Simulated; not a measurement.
# A free layer of GeH2C

Method: DFT PBE+D3(BJ), scalar-relativistic, plane waves, PAW.

### Step 1. The structure to begin with

Symmetry: P3m1, No. 156, trigonal system. The conventional cell has a = 3.201 Å, b = 3.201 Å, c = 32.000 Å, α = 90.00°, β = 90.00°, γ = 120.00°. Around Ge (site symmetry 3m) lie 1 H at 1.51 Å and 3 C at 1.96 Å. H (site symmetry 3m) has 1 C at 1.07 Å as nearest neighbours. H (site symmetry 3m) has 1 Ge at 1.51 Å as nearest neighbours.

Coordinates:

```cif
data_structure
_symmetry_space_group_name_H-M 'P3m1'
_symmetry_Int_Tables_number 156
_cell_length_a 3.2007
_cell_length_b 3.2007
_cell_length_c 32.0000
_cell_angle_alpha 90.000
_cell_angle_beta 90.000
_cell_angle_gamma 120.000
_cell_volume 283.90
loop_
_atom_site_label
_atom_site_type_symbol
_atom_site_symmetry_multiplicity
_atom_site_Wyckoff_symbol
_atom_site_fract_x
_atom_site_fract_y
_atom_site_fract_z
_atom_site_occupancy
C1 C 1 b 0.33333 0.66667 0.51021 1
Ge1 Ge 1 c 0.66667 0.33333 0.48979 1
H1 H 1 b 0.33333 0.66667 0.54365 1
H2 H 1 c 0.66667 0.33333 0.44260 1
```

### Step 2. Quick check of gap and forces

Along c the cell is not periodic, so the sheet has no images above or below.

Input file input.yaml:

```yaml
crystal:
  lattice:
    - [3.20068, 0.0, 0.0]
    - [-1.60034, 2.7718701894, 0.0]
    - [0.0, 0.0, 32.0]
  atoms:
    - { symbol: C, position: [0.3333333333, 0.6666666667, 0.5102083333] }
    - { symbol: Ge, position: [0.6666666667, 0.3333333333, 0.4897916667] }
    - { symbol: H, position: [0.3333333333, 0.6666666667, 0.5436458333] }
    - { symbol: H, position: [0.6666666667, 0.3333333333, 0.4426041667] }
  periodic: [true, true, false]
basis:
  ecutwfc: 420
kpoints:
  mp_grid: { grid: [6, 6, 1] }
hamiltonian:
  xc: pbe
  dispersion: d3bj
scf:
  occupations: { method: gaussian, width: 0.1 }
output:
  forces: true
  stress: true
  eigenvalues: true
```

Q: Estimate wall time and peak memory on 1 thread of an x86-64 CPU, shared host.

About 2.5 s, with a peak of 0.5 GiB.
